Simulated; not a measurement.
**OsPd4: what a guessed cell relaxes into**

The task: take a trial cell of OsPd4 to zero force and stress.

Program: an electronic-structure code. Level of theory: DFT PBE, scalar-relativistic, plane waves, PAW. These are calculated values, not measurements.

### 1 The structure to begin with

It takes space group Pm-3m (No. 221, cubic). The conventional cell has a = 4.439 Å, b = 4.439 Å, c = 4.439 Å, α = 90.00°, β = 90.00°, γ = 90.00°. Pd (site symmetry 4/mmm) has 2 Pd at 2.22 Å as nearest neighbours. Pd (site symmetry m-3m) is surrounded by 6 Pd at 2.22 Å. Around Os (site symmetry m-3m) lie 12 Pd at 3.14 Å.

Structure file:

```cif
data_structure
_symmetry_space_group_name_H-M 'Pm-3m'
_symmetry_Int_Tables_number 221
_cell_length_a 4.4391
_cell_length_b 4.4391
_cell_length_c 4.4391
_cell_angle_alpha 90.000
_cell_angle_beta 90.000
_cell_angle_gamma 90.000
_cell_volume 87.47
loop_
_atom_site_label
_atom_site_type_symbol
_atom_site_symmetry_multiplicity
_atom_site_Wyckoff_symbol
_atom_site_fract_x
_atom_site_fract_y
_atom_site_fract_z
_atom_site_occupancy
Pd1 Pd 3 d 0.50000 0.00000 0.00000 1
Pd2 Pd 1 a 0.00000 0.00000 0.00000 1
Os1 Os 1 b 0.50000 0.50000 0.50000 1
```

A structure generator made this guess: random cell by space group and Wyckoff sites (Pm-3m, No. 221). Lengths come from tabulated atomic sizes and are only a guess.

### 2 Probe: one point on a coarse mesh

The input, input.yaml:

```yaml
crystal:
  lattice:
    - [4.43909556, 0.0, 0.0]
    - [0.0, 4.43909556, 0.0]
    - [0.0, 0.0, 4.43909556]
  atoms:
    - { symbol: Pd, position: [0.5, 0.0, 0.0] }
    - { symbol: Pd, position: [0.0, 0.5, 0.0] }
    - { symbol: Pd, position: [0.0, 0.0, 0.5] }
    - { symbol: Pd, position: [0.0, 0.0, 0.0] }
    - { symbol: Os, position: [0.5, 0.5, 0.5] }
basis:
  ecutwfc: 420
kpoints:
  mp_grid: { grid: [4, 4, 4] }
hamiltonian:
  xc: pbe
scf:
  occupations: { method: gaussian, width: 0.1 }
  lower_state_search: "off"
output:
  forces: true
  stress: true
  eigenvalues: true
```

Command:

```bash
dft run input.yaml --threads 1 --pin off --max-ram 2560MiB --backend cpu --events-out ev --progress --plain --runs-dir out
```

Log (excerpt; [...] marks lines left out):

```text
[...]
SCF converged after 8 iterations
Free energy (F): -39264.947312 eV
[...]
E sigma→0 (E₀):  -39264.914493 eV
Entropy (-TS):   -0.065638 eV (-13.128 meV/atom)
Fermi energy:    16.886805 eV
[...]
--- Forces (eV/Å), atoms counted from 1 ---
  atom   1  Pd     0.00000000    -0.00000000     0.00000000
  atom   2  Pd     0.00000000     0.00000000    -0.00000000
  atom   3  Pd     0.00000000    -0.00000000     0.00000000
  atom   4  Pd    -0.00000000     0.00000000    -0.00000000
  atom   5  Os     0.00000000    -0.00000000     0.00000000
[...]
--- Stress (GPa, compression-positive) ---
       25.618838       0.000000       0.000000
       -0.000000      25.618838       0.000000
        0.000000       0.000000      25.618838
  P = ⅓ Tr σ = 25.6188 GPa (256.188 kbar)
--- Band table (eV; the first three rows and the last of 10) ---
[...]
```

It took 2.6 s on 1 thread of Arm Neoverse V1, shared host; peak memory 0.34 GiB.

Read-out: pressure 25.6 GPa, largest force 0.00 eV/Å, gap on this mesh none (metal). A cheap, loose relaxation comes first.

### 3 A loose first relaxation

input.yaml, as its differences from that of step 2:

```diff
@@ -24 +24,6 @@
   eigenvalues: true
+relax:
+  adjacent_minimum: "off"
+  f_tol: 0.04
+  max_steps: 70
+  cell: { stress_tol: 0.4 }
```

Command:

```bash
dft run input.yaml --threads 1 --pin off --max-ram 2560MiB --backend cpu --events-out ev --progress --plain --runs-dir out
```

Log:

```text
Warning: RAYON_NUM_THREADS=1 ignored (pool sized by the plan → 1); use --threads N
Engine: dft, aarch64-unknown-linux-gnu
Pseudopotentials: kind: paw
Pseudopotential: Pd, paw, valence charge 18, recommended cutoff 420 eV (normal), Pd.paw
Pseudopotential: Os, paw, valence charge 16, recommended cutoff 420 eV (normal), Os.paw
Functional definition: PBE
  parameter kappa = 0.804
  parameter beta = 0.06672455060314922
  exchange = pbe_x(kappa = kappa, mu = beta*pi^2/3)
  correlation = pbe_c(beta = beta)
Crystal: 5 atoms, lattice volume = 87.475 Å³
Basis set: ecut = 420 eV, 1743 PW (Γ), exchange–correlation on 60×60×60 points (8 copies of the dense FFT grid, shifted against one another)
Bands: 53, of which v1, the nominal top of the filled ones, is band 44 counted from 1 (43 counted from 0)
Symmetry: 48 space group operations
Space group: Pm-3m (ITA 221), of the structure as read, at distance tolerance 4.4e-5 Å
k-points: 10 of 64
Non-local potential: Pd, projectors of the file, l = 0: 2, l = 1: 2, l = 2: 2, l = 3: 1
Non-local potential: Os, projectors of the file, l = 0: 3, l = 1: 2, l = 2: 2, l = 3: 1
PAW form: soft (Blöchl's): semilocal exchange-correlation on the pseudo side does not see the compensation charge
PAW one-centre angular grid: Pd, 590 points (default); XC on 64 Gauss nodes
PAW one-centre angular grid: Os, 590 points (default); XC on 64 Gauss nodes
Initial density: superposition of atomic densities (neutral atoms: chi_scale 0, normalization atom), corrected by the library's trained network
Initial wavefunctions: pseudopotential atomic-orbital guess
Functional: x = pbe(κ = 0.804, μ = 0.2195149727645171), c = pbe(β = 0.06672455060314922)
SCF iter   1: F=—  HF=-39265.009389 eV  |F-HF|=—  |Δ(HF+E_count)|=         —  Δρ=2.87e-2  dr2=1.32e0  ethr=1.77e-3  ⟨swp⟩=5.8  Hψ=1864  notcnv=0  defer=3
preconditioner: auto → Kerker (q_TF=auto, 2.731 Å⁻¹)  [metal: Δε(μ)=0.046 eV  Ē_g=6.796 eV  σ=0.100 eV  W_gap=0.25  n_scr=26 (ndim 8)  ℏωp=27.5 eV  f_vac=0.000  D(μ)=10.54/eV (n_scr^D=146)]
SCF iter   2: F=—  HF=-39264.958419 eV  |F-HF|=—  |Δ(HF+E_count)|=   5.10e-2  Δρ=1.22e-2  dr2=2.32e-1  ethr=1.50e-3  ⟨swp⟩=1.0  Hψ=610  notcnv=0  defer=3
SCF iter   3: F=—  HF=-39264.947255 eV  |F-HF|=—  |Δ(HF+E_count)|=   1.12e-2  Δρ=2.03e-3  dr2=4.55e-3  ethr=2.63e-4  ⟨swp⟩=1.0  Hψ=507  notcnv=0  defer=3
SCF iter   4: F=—  HF=-39264.947108 eV  |F-HF|=—  |Δ(HF+E_count)|=   1.46e-4  Δρ=3.58e-4  dr2=1.48e-4  ethr=5.17e-6  ⟨swp⟩=1.0  Hψ=507  notcnv=0  defer=3
SCF iter   5: F=—  HF=-39264.947112 eV  |F-HF|=—  |Δ(HF+E_count)|=   3.60e-6  Δρ=8.25e-5  dr2=9.18e-6  ethr=1.69e-7  ⟨swp⟩=1.7  Hψ=562  notcnv=0  defer=3
SCF iter   6: F=—  HF=-39264.947312 eV  |F-HF|=—  |Δ(HF+E_count)|=   2.00e-4  Δρ=3.70e-5  dr2=1.95e-6  ethr=1.04e-8  ⟨swp⟩=2.0  Hψ=729  notcnv=0  defer=3
SCF iter   7: F=—  HF=-39264.947312 eV  |F-HF|=—  |Δ(HF+E_count)|=   1.97e-8  Δρ=1.12e-5  dr2=1.33e-7  ethr=2.22e-9  ⟨swp⟩=1.0  Hψ=507  notcnv=0  defer=3
SCF iter   8: F=-39264.947312 eV  HF=-39264.947312 eV  |F-HF|=1.77e-8  |Δ(HF+E_count)|=   4.77e-9  Δρ=4.41e-6  dr2=2.34e-8  ethr=1.14e-10  ⟨swp⟩=8.1  Hψ=1823  notcnv=0
SCF 1 converged in 8 iterations: F = -39264.947312 eV  dr2 = 2.34e-8
relax step   1: F+E_penalty+E_count = -39264.94731213 eV  Δ(F+E_penalty+E_count) = +0.000e0 eV  max|allowed force component| = 2.803e-29 eV/Å  Δτ_max = 0.0000 Å  P = +25.619 GPa  Ω = 87.475 Å³  (8 SCF iters, dr2 threshold 1.00e-7 eV, accepted)
Crystal: 5 atoms, lattice volume = 100.902 Å³
Basis set: ecut = 420 eV, 1935 PW (Γ), exchange–correlation on 60×60×60 points (8 copies of the dense FFT grid, shifted against one another)
Initial density: handed on by an earlier stage of this run
Initial wavefunctions: those handed on with the density
SCF iter   1: F=—  HF=-39266.741161 eV  |F-HF|=—  |Δ(HF+E_count)|=         —  Δρ=7.30e-2  dr2=1.65e1  ethr=3.10e-3  ⟨swp⟩=4.6  Hψ=1583  notcnv=0
preconditioner: auto → Kerker (q_TF=auto, 2.667 Å⁻¹)  [metal: Δε(μ)=0.085 eV  Ē_g=6.049 eV  σ=0.100 eV  W_gap=0.43  n_scr=26 (ndim 8)  ℏωp=25.6 eV  f_vac=0.000  D(μ)=13.42/eV (n_scr^D=202)]
SCF iter   2: F=—  HF=-39266.158142 eV  |F-HF|=—  |Δ(HF+E_count)|=   5.83e-1  Δρ=3.16e-2  dr2=3.58e0  ethr=3.10e-3  ⟨swp⟩=1.5  Hψ=615  notcnv=0  defer=7
SCF iter   3: F=—  HF=-39265.995139 eV  |F-HF|=—  |Δ(HF+E_count)|=   1.63e-1  Δρ=6.65e-3  dr2=3.17e-2  ethr=3.10e-3  ⟨swp⟩=1.1  Hψ=511  notcnv=0  defer=7
SCF iter   4: F=—  HF=-39265.992471 eV  |F-HF|=—  |Δ(HF+E_count)|=   2.67e-3  Δρ=3.31e-3  dr2=3.14e-2  ethr=3.60e-5  ⟨swp⟩=2.3  Hψ=896  notcnv=0  defer=22
SCF iter   5: F=—  HF=-39265.991114 eV  |F-HF|=—  |Δ(HF+E_count)|=   1.36e-3  Δρ=7.26e-4  dr2=1.24e-3  ethr=3.57e-5  ⟨swp⟩=1.0  Hψ=508  notcnv=0  defer=22
SCF iter   6: F=—  HF=-39265.991013 eV  |F-HF|=—  |Δ(HF+E_count)|=   1.00e-4  Δρ=3.63e-4  dr2=1.83e-4  ethr=1.40e-6  ⟨swp⟩=1.8  Hψ=784  notcnv=0  defer=22
SCF iter   7: F=—  HF=-39265.990852 eV  |F-HF|=—  |Δ(HF+E_count)|=   1.61e-4  Δρ=9.68e-5  dr2=1.51e-5  ethr=2.08e-7  ⟨swp⟩=2.0  Hψ=561  notcnv=0  defer=22
SCF iter   8: F=—  HF=-39265.990853 eV  |F-HF|=—  |Δ(HF+E_count)|=   9.92e-7  Δρ=3.29e-5  dr2=2.07e-6  ethr=1.72e-8  ⟨swp⟩=2.0  Hψ=682  notcnv=0  defer=22
SCF iter   9: F=-39265.990853 eV  HF=-39265.990853 eV  |F-HF|=1.22e-7  |Δ(HF+E_count)|=   1.76e-8  Δρ=8.52e-6  dr2=1.49e-7  ethr=5.68e-10  ⟨swp⟩=8.6  Hψ=1850  notcnv=0
SCF 2 converged in 9 iterations: F = -39265.990853 eV  dr2 = 1.49e-7
relax step   2: F+E_penalty+E_count = -39265.99085267 eV  Δ(F+E_penalty+E_count) = -1.044e0 eV  max|allowed force component| = 9.151e-30 eV/Å  Δτ_max = 0.0000 Å  P = +2.464 GPa  Ω = 100.902 Å³  energy of the carried Pulay correction = -6.055e-3 eV  (9 SCF iters, dr2 threshold 5.00e-7 eV, accepted)
Crystal: 5 atoms, lattice volume = 102.575 Å³
Basis set: ecut = 420 eV, 2007 PW (Γ), exchange–correlation on 60×60×60 points (8 copies of the dense FFT grid, shifted against one another)
iter 1 solved again at ethr=3.37e-4 eV; its pass at ethr=3.10e-3 eV (dr2=2.96e-1 eV) is discarded
SCF iter   1: F=—  HF=-39266.016706 eV  |F-HF|=—  |Δ(HF+E_count)|=         —  Δρ=9.86e-3  dr2=3.02e-1  ethr=3.37e-4  ⟨swp⟩=1.0  Hψ=2078  notcnv=0
preconditioner: auto → Kerker (q_TF=auto, 2.659 Å⁻¹)  [metal: Δε(μ)=0.025 eV  Ē_g=5.726 eV  σ=0.100 eV  W_gap=0.14  n_scr=26 (ndim 8)  ℏωp=25.4 eV  f_vac=0.000  D(μ)=15.85/eV (n_scr^D=250)]
SCF iter   2: F=—  HF=-39266.008682 eV  |F-HF|=—  |Δ(HF+E_count)|=   8.02e-3  Δρ=4.17e-3  dr2=6.19e-2  ethr=3.37e-4  ⟨swp⟩=1.0  Hψ=530  notcnv=0
SCF iter   3: F=—  HF=-39266.006464 eV  |F-HF|=—  |Δ(HF+E_count)|=   2.22e-3  Δρ=7.18e-4  dr2=1.57e-3  ethr=7.03e-5  ⟨swp⟩=1.0  Hψ=530  notcnv=0
SCF iter   4: F=—  HF=-39266.006400 eV  |F-HF|=—  |Δ(HF+E_count)|=   6.41e-5  Δρ=1.32e-4  dr2=2.74e-5  ethr=1.79e-6  ⟨swp⟩=1.0  Hψ=530  notcnv=0
SCF iter   5: F=—  HF=-39266.006225 eV  |F-HF|=—  |Δ(HF+E_count)|=   1.76e-4  Δρ=4.61e-5  dr2=3.67e-6  ethr=3.11e-8  ⟨swp⟩=2.1  Hψ=750  notcnv=0
SCF iter   6: F=—  HF=-39266.006225 eV  |F-HF|=—  |Δ(HF+E_count)|=   1.70e-7  Δρ=2.17e-5  dr2=9.66e-7  ethr=5.68e-10  ⟨swp⟩=5.2  Hψ=1927  notcnv=0
SCF iter   7: F=-39266.006225 eV  HF=-39266.006225 eV  |F-HF|=7.71e-10  |Δ(HF+E_count)|=   3.95e-8  Δρ=3.93e-6  dr2=1.49e-8  ethr=5.68e-10  ⟨swp⟩=3.4  Hψ=1523  notcnv=0
SCF 3 converged in 7 iterations: F = -39266.006225 eV  dr2 = 1.49e-8
relax step   3: F+E_penalty+E_count = -39266.00622484 eV  Δ(F+E_penalty+E_count) = -1.537e-2 eV  max|allowed force component| = 3.140e-29 eV/Å  Δτ_max = 0.0000 Å  P = +0.641 GPa  Ω = 102.575 Å³  energy of the carried Pulay correction = -6.750e-3 eV  (7 SCF iters, dr2 threshold 5.00e-7 eV, accepted)
Crystal: 5 atoms, lattice volume = 103.177 Å³
iter 1 solved again at ethr=4.34e-5 eV; its pass at ethr=3.10e-3 eV (dr2=3.82e-2 eV) is discarded
SCF iter   1: F=—  HF=-39266.008656 eV  |F-HF|=—  |Δ(HF+E_count)|=         —  Δρ=3.54e-3  dr2=3.93e-2  ethr=4.34e-5  ⟨swp⟩=1.2  Hψ=1572  notcnv=0
preconditioner: auto → Kerker (q_TF=auto, 2.657 Å⁻¹)  [metal: Δε(μ)=0.026 eV  Ē_g=5.677 eV  σ=0.100 eV  W_gap=0.15  n_scr=26 (ndim 8)  ℏωp=25.3 eV  f_vac=0.000  D(μ)=16.38/eV (n_scr^D=256)]
SCF iter   2: F=—  HF=-39266.007687 eV  |F-HF|=—  |Δ(HF+E_count)|=   9.69e-4  Δρ=1.56e-3  dr2=8.57e-3  ethr=4.34e-5  ⟨swp⟩=1.0  Hψ=530  notcnv=0
SCF iter   3: F=—  HF=-39266.007399 eV  |F-HF|=—  |Δ(HF+E_count)|=   2.88e-4  Δρ=2.63e-4  dr2=2.23e-4  ethr=9.74e-6  ⟨swp⟩=1.0  Hψ=530  notcnv=0
SCF iter   4: F=—  HF=-39266.007222 eV  |F-HF|=—  |Δ(HF+E_count)|=   1.77e-4  Δρ=4.13e-5  dr2=3.30e-6  ethr=2.53e-7  ⟨swp⟩=1.0  Hψ=530  notcnv=0
SCF iter   5: F=—  HF=-39266.007222 eV  |F-HF|=—  |Δ(HF+E_count)|=   4.03e-7  Δρ=1.95e-5  dr2=6.74e-7  ethr=3.75e-9  ⟨swp⟩=2.0  Hψ=711  notcnv=0
SCF iter   6: F=-39266.007222 eV  HF=-39266.007222 eV  |F-HF|=6.80e-8  |Δ(HF+E_count)|=   3.25e-8  Δρ=7.66e-6  dr2=1.01e-7  ethr=5.68e-10  ⟨swp⟩=3.9  Hψ=1542  notcnv=0
SCF 4 converged in 6 iterations: F = -39266.007222 eV  dr2 = 1.01e-7
relax step   4: F+E_penalty+E_count = -39266.00722188 eV  Δ(F+E_penalty+E_count) = -9.970e-4 eV  max|allowed force component| = 7.047e-30 eV/Å  Δτ_max = 0.0000 Å  P = +0.025 GPa  Ω = 103.177 Å³  energy of the carried Pulay correction = -6.997e-3 eV  (6 SCF iters, dr2 threshold 5.00e-7 eV, accepted)
Basis set: ecut = 420 eV, 2007 PW (Γ), exchange–correlation on 64×64×64 points (8 copies of the dense FFT grid, shifted against one another)
Initial wavefunctions: pseudopotential atomic-orbital guess (no wavefunctions were taken with the density)
iter 1 solved again at ethr=1.74e-7 eV; its pass at ethr=3.10e-3 eV (dr2=1.53e-4 eV) is discarded
SCF iter   1: F=—  HF=-39266.013647 eV  |F-HF|=—  |Δ(HF+E_count)|=         —  Δρ=6.71e-4  dr2=2.11e-5  ethr=1.74e-7  ⟨swp⟩=2.8  Hψ=3021  notcnv=0
preconditioner: auto → Kerker (q_TF=auto, 2.657 Å⁻¹)  [metal: Δε(μ)=0.038 eV  Ē_g=5.656 eV  σ=0.100 eV  W_gap=0.21  n_scr=26 (ndim 8)  ℏωp=25.3 eV  f_vac=0.000  D(μ)=16.54/eV (n_scr^D=256)]
SCF iter   2: F=—  HF=-39266.015063 eV  |F-HF|=—  |Δ(HF+E_count)|=   1.42e-3  Δρ=3.40e-4  dr2=6.15e-6  ethr=2.40e-8  ⟨swp⟩=2.0  Hψ=740  notcnv=0
SCF iter   3: F=—  HF=-39266.015634 eV  |F-HF|=—  |Δ(HF+E_count)|=   5.71e-4  Δρ=4.55e-5  dr2=1.48e-7  ethr=6.98e-9  ⟨swp⟩=2.0  Hψ=738  notcnv=0
SCF iter   4: F=—  HF=-39266.015643 eV  |F-HF|=—  |Δ(HF+E_count)|=   8.69e-6  Δρ=3.95e-6  dr2=9.66e-9  ethr=1.69e-10  ⟨swp⟩=2.0  Hψ=765  notcnv=0
iter 5 did not close the SCF: its close was put off for the readings that it lacked (scf_convergence_deferred on its scf_iter line)
SCF iter   5: F=-39266.015643 eV  HF=-39266.015643 eV  |F-HF|=2.98e-10  |Δ(HF+E_count)|=   2.17e-9  Δρ=9.13e-7  dr2=1.04e-9  ethr=1.10e-11  ⟨swp⟩=2.1  Hψ=722  notcnv=0
SCF iter   6: F=-39266.015643 eV  HF=-39266.015643 eV  |F-HF|=7.28e-12  |Δ(HF+E_count)|=  1.89e-10  Δρ=2.61e-7  dr2=8.28e-11  ethr=1.18e-12  ⟨swp⟩=2.0  Hψ=1543  notcnv=0
SCF 5 converged in 6 iterations: F = -39266.015643 eV  dr2 = 8.28e-11
relax step   5: F+E_penalty+E_count = -39266.01564283 eV  Δ(F+E_penalty+E_count) = -8.421e-3 eV  max|allowed force component| = 1.044e-29 eV/Å  Δτ_max = 0.0000 Å  P = +0.173 GPa  Ω = 103.177 Å³  stress off target by 1.73e-1 GPa  SCF on the basis re-selected at this cell (its energy is not comparable with the rows above)  (6 SCF iters)
basis re-selected at this cell: Δ(F+E_penalty+E_count) = -8.421e-3 eV, ΔP = +0.148 GPa vs the last step (what re-selecting the basis moved, of the pressure what is left beyond the Pulay correction that the steps carried, after the strain that the cell walked since its last selection, with what the two solves' SCF thresholds leave and, on support functions, any second-order correction that the steps lacked; it is no measure of the basis error at this ecutwfc). The dense FFT grid was sized anew with the basis: this SCF ran on 32×32×32 points, the steps before it on 30×30×30, so part of this shift can come from that change (see relax.cell in the input reference). This SCF's stress stands 1.73e-1 GPa from its target on what of the cell is left free (relax.cell.stress_tol is 4.00e-1 GPa) and its largest allowed force component is 1.04e-29 eV/Å (relax.f_tol is 4.00e-2 eV/Å): within both
SCF converged after 6 iterations
Free energy (F): -39266.015643 eV
Harris-Foulkes:  -39266.015643 eV  (|F-HF|=7.28e-12)
Internal energy: -39265.932963 eV  (E = F + TS)
E sigma→0 (E₀):  -39265.974303 eV
Entropy (-TS):   -0.082679 eV (-16.536 meV/atom)
Fermi energy:    13.381346 eV
--- Per-component energies (eV) ---
  E_band       = -1243.046162
  E_kinetic    = 2617.342693
  E_local      = -11453.058413  (includes V_loc(G=0)·N_el)
  E_nonlocal   = 870.223381
  E_hartree    = 4686.603795
  E_xc         = -932.344896
  E_vxc        = -1117.869344  (∫ρ·V_xc dr)
  E_paw        = -24016.166823  (= ΣΔE_a)
  E_vpaw       = -1532.892654  (= ΣTr[D̂ρ^β])
  E_aug_tail   = 0.000728  (compensation charges beyond the density's cutoff)
  E_ewald      = -11038.533428
  E_smearing   = -0.082679  (= −TS)
  E_closure    = 0.000000  (closes the sum)
  Σ components = -39266.015643   (vs F -39266.015643, Δ=0.00e0)
--- Forces (eV/Å), atoms counted from 1 ---
  atom   1  Pd     0.00000000     0.00000000    -0.00000000
  atom   2  Pd    -0.00000000     0.00000000    -0.00000000
  atom   3  Pd     0.00000000     0.00000000     0.00000000
  atom   4  Pd     0.00000000    -0.00000000    -0.00000000
  atom   5  Os    -0.00000000     0.00000000     0.00000000
  max |Σ_I F_I| component: 1.37e-29 eV/Å
--- Stress (GPa, compression-positive) ---
        0.173017      -0.000000       0.000000
        0.000000       0.173017      -0.000000
        0.000000       0.000000       0.173017
  P = ⅓ Tr σ = 0.1730 GPa (1.730 kbar)
--- Band table (eV; the first three rows and the last of 10) ---
  k-point 0: bands = ["-71.8917", "-71.3249", "-70.5361", "-70.5361", "-70.5213", "-37.4412", "-37.4412", "-37.4412", "-36.2872", "-36.2872", "-36.2872", "-36.1119", "-36.1119", "-36.1119", "-36.1056", "-36.1056", "-36.1056", "-31.2797", "-31.2797", "-31.2797", "7.3162", "7.5151", "7.5151", "8.1229", "8.1229", "8.1229", "9.2100", "10.4076", "10.4076", "11.2383", "11.2383", "11.2383", "12.1787", "12.1787", "12.1787", "12.4960", "13.1043", "13.1043", "13.3196", "13.3196", "13.3196", "13.8733", "13.8733", "13.8733", "14.5078", "14.5078", "15.1474", "15.1474", "15.1474", "17.6055", "20.6338", "20.6338", "21.8778"]
  k-point 1: bands = ["-71.8917", "-71.3221", "-70.5367", "-70.5361", "-70.5238", "-37.4402", "-37.4402", "-37.3107", "-36.4260", "-36.2859", "-36.2859", "-36.1127", "-36.1127", "-36.1120", "-36.1080", "-36.1074", "-36.1074", "-31.2800", "-31.2798", "-31.2798", "7.5251", "7.5521", "8.1634", "8.2048", "8.4108", "8.4108", "9.4822", "10.5299", "10.6593", "11.1615", "11.3924", "11.3924", "11.5668", "11.5668", "12.1790", "12.3283", "12.6853", "12.9475", "12.9475", "13.1433", "13.3158", "13.3520", "13.4011", "13.4011", "13.7702", "13.8343", "14.2381", "16.4962", "16.4962", "18.0722", "20.6001", "20.8834", "20.8834"]
  k-point 2: bands = ["-71.8917", "-71.3194", "-70.5376", "-70.5361", "-70.5261", "-37.4392", "-37.4392", "-37.1134", "-36.6329", "-36.2845", "-36.2845", "-36.1141", "-36.1141", "-36.1121", "-36.1091", "-36.1087", "-36.1087", "-31.2803", "-31.2798", "-31.2798", "7.5349", "7.7131", "8.2057", "8.8266", "8.8266", "9.6848", "10.1334", "10.7359", "10.7606", "10.8166", "10.8166", "11.0290", "11.0832", "11.6261", "11.6261", "12.0389", "12.1792", "12.2472", "12.7988", "12.7988", "12.9820", "12.9820", "13.1527", "13.1996", "13.3902", "13.7895", "13.9553", "17.9534", "18.3764", "18.3764", "19.0361", "19.0361", "20.5630"]
  k-point 9: bands = ["-71.8917", "-71.3081", "-70.5376", "-70.5376", "-70.5376", "-37.1071", "-37.1071", "-37.1071", "-36.6532", "-36.6227", "-36.6227", "-36.1277", "-36.1277", "-36.1277", "-36.1007", "-36.1007", "-36.1007", "-31.2800", "-31.2800", "-31.2800", "9.6588", "9.6588", "9.6588", "9.8711", "9.9621", "9.9621", "9.9621", "10.0941", "10.0941", "10.7946", "10.7946", "10.7946", "11.0568", "11.0568", "11.0568", "11.6756", "11.6756", "12.2820", "12.2820", "12.2820", "12.4446", "12.9726", "12.9726", "12.9726", "13.6133", "13.6133", "15.0847", "15.0847", "15.0847", "15.5684", "16.7038", "16.7038", "16.7038"]
--- Relaxed structure (4 steps of the walk, 4 accepted, 1 SCFs on fresh bases) ---
  F+E_penalty+E_count = -39266.01564283 eV   max|allowed force component| = 1.044e-29 eV/Å   (the final SCF, on the basis selected at the relaxed cell)
  cell:  # Å, volume = 103.1771 Å³
    - [4.690232993717679, -1.4283980420871998e-33, 1.2839532962581571e-33]
    - [-2.4716100952969525e-33, 4.690232993717679, 0.0]
    - [1.0271626370065257e-33, 0.0, 4.690232993717679]
  atoms:
    - { symbol: Pd, position: [0.5, -1.2292597524349946e-35, -6.507845748155843e-36] }
    - { symbol: Pd, position: [7.520177308981538e-35, 0.5, 7.230939720235256e-37] }
    - { symbol: Pd, position: [6.435536350954223e-35, 6.724773939760966e-35, 0.5] }
    - { symbol: Pd, position: [2.0174321819285603e-34, -8.460199472607851e-35, 4.3385638321066275e-36] }
    - { symbol: Os, position: [0.5, 0.5, 0.5] }
```

It took 16 s on 1 thread of Arm Neoverse V1, shared host; peak memory 0.37 GiB.

The steps of the relaxation:

```csv
step,energy from step 1 (eV/cell),largest force component (eV/Å),pressure (GPa),volume (Å³)
1,0.0000,0.0000,25.62,87.47
2,-1.0435,0.0000,2.46,100.90
3,-1.0589,0.0000,0.64,102.58
4,-1.0599,0.0000,0.02,103.18
5,-1.0683,0.0000,0.17,103.18
```

Step 1 is the start. Step 5 repeats the geometry before it on a plane-wave basis chosen anew for that cell, so its energy need not be comparable with the rows above.

|  | before | after | change |
| --- | --- | --- | --- |
| a (Å) | 4.439 | 4.690 | +5.7 % |
| b (Å) | 4.439 | 4.690 | +5.7 % |
| c (Å) | 4.439 | 4.690 | +5.7 % |
| volume (Å³/atom) | 17.49 | 20.64 | +18.0 % |
| shortest distance (Å) | 2.220 | 2.345 | +5.7 % |
| space group (0.01 Å) | Pm-3m | Pm-3m | same |

Forces and stress were held to the start's 48 operations: a distortion of lower symmetry was not tested.

(Continued in part 2 of 2.)
